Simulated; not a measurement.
CH6BClSi, SMILES [SiH3]BCCl: vertical energies of changing the electron count, run with the program's Python interface.

The script, `run_ip.py`:
```python
"""Vertical ionisation energy and electron affinity of CH6BClSi."""

import dft as az


def energy_of(molecule, charge=0, unpaired=0):
    calc = molecule.calculation().basis(gaussian="def2-SVPD").functional("pbe0")
    if charge:
        calc = calc.charge(charge)
    if unpaired:
        calc = calc.spin("collinear", total=unpaired)
    report = calc.run().report
    if report["published_state_doubts"]:
        print("  doubts:", report["published_state_doubts"])
    return report["free_energy_ev"]

geometry = (
    az.Crystal.molecule()
    .atom("Si", (-1.1927, 0.7612, -0.5906))
    .atom("B", (-0.197, -0.6828, 0.0784))
    .atom("C", (1.2273, -0.4408, 0.6595))
    .atom("Cl", (2.5202, -1.3525, -0.2825))
    .atom("H", (-2.535, 0.3024, -1.106))
    .atom("H", (-1.4594, 1.7985, 0.4735))
    .atom("H", (-0.4862, 1.4501, -1.7028))
    .atom("H", (-0.6072, -1.7538, 0.0441))
    .atom("H", (1.5245, 0.6528, 0.6787))
    .atom("H", (1.2887, -0.7864, 1.7507))
)

# total-energy differences at one geometry
parent = energy_of(geometry, 0, 0)
cation = energy_of(geometry, 1, 1)
print(f"E(N)   = {parent:.5f} eV")
print(f"E(N-1) = {cation:.5f} eV  (1 unpaired)")
print(f"vertical ionisation energy {cation - parent:.3f} eV")
anion = energy_of(geometry, -1, 1)
print(f"E(N+1) = {anion:.5f} eV  (1 unpaired)")
print(f"vertical electron affinity {parent - anion:.3f} eV" + ("" if anion < parent else " (unbound in this basis)"))
print(f"fundamental gap IP - EA = {cation + anion - 2 * parent:.3f} eV")
```

What does it cost to change the electron count at this fixed geometry?

At this unrelaxed geometry removing an electron costs 10.25 eV and adding one releases 1.11 eV.

The run itself:

```console
$ python run_ip.py
E(N)   = -22192.73926 eV
E(N-1) = -22182.48573 eV  (1 unpaired)
vertical ionisation energy 10.254 eV
E(N+1) = -22193.85388 eV  (1 unpaired)
vertical electron affinity 1.115 eV
fundamental gap IP - EA = 9.139 eV
```

Notes:
- These settings explore the input space; basis and method may be short of convergence.
- The geometry is a force-field or estimated start, not a minimum of this method, and the basis set is short of its limit. All parts are taken at fixed geometry, without zero-point energy. At an unrelaxed start these energies can be a whole eV from those at the minimum, and a small affinity can change sign.
- Wall time of the script: 16 s on 1 thread of Intel(R) Xeon(R) 6975P-C (Granite Rapids), on a shared host, peak memory 0.46 GiB.

(Lines on the test bed's own set-up are left out of the output.)
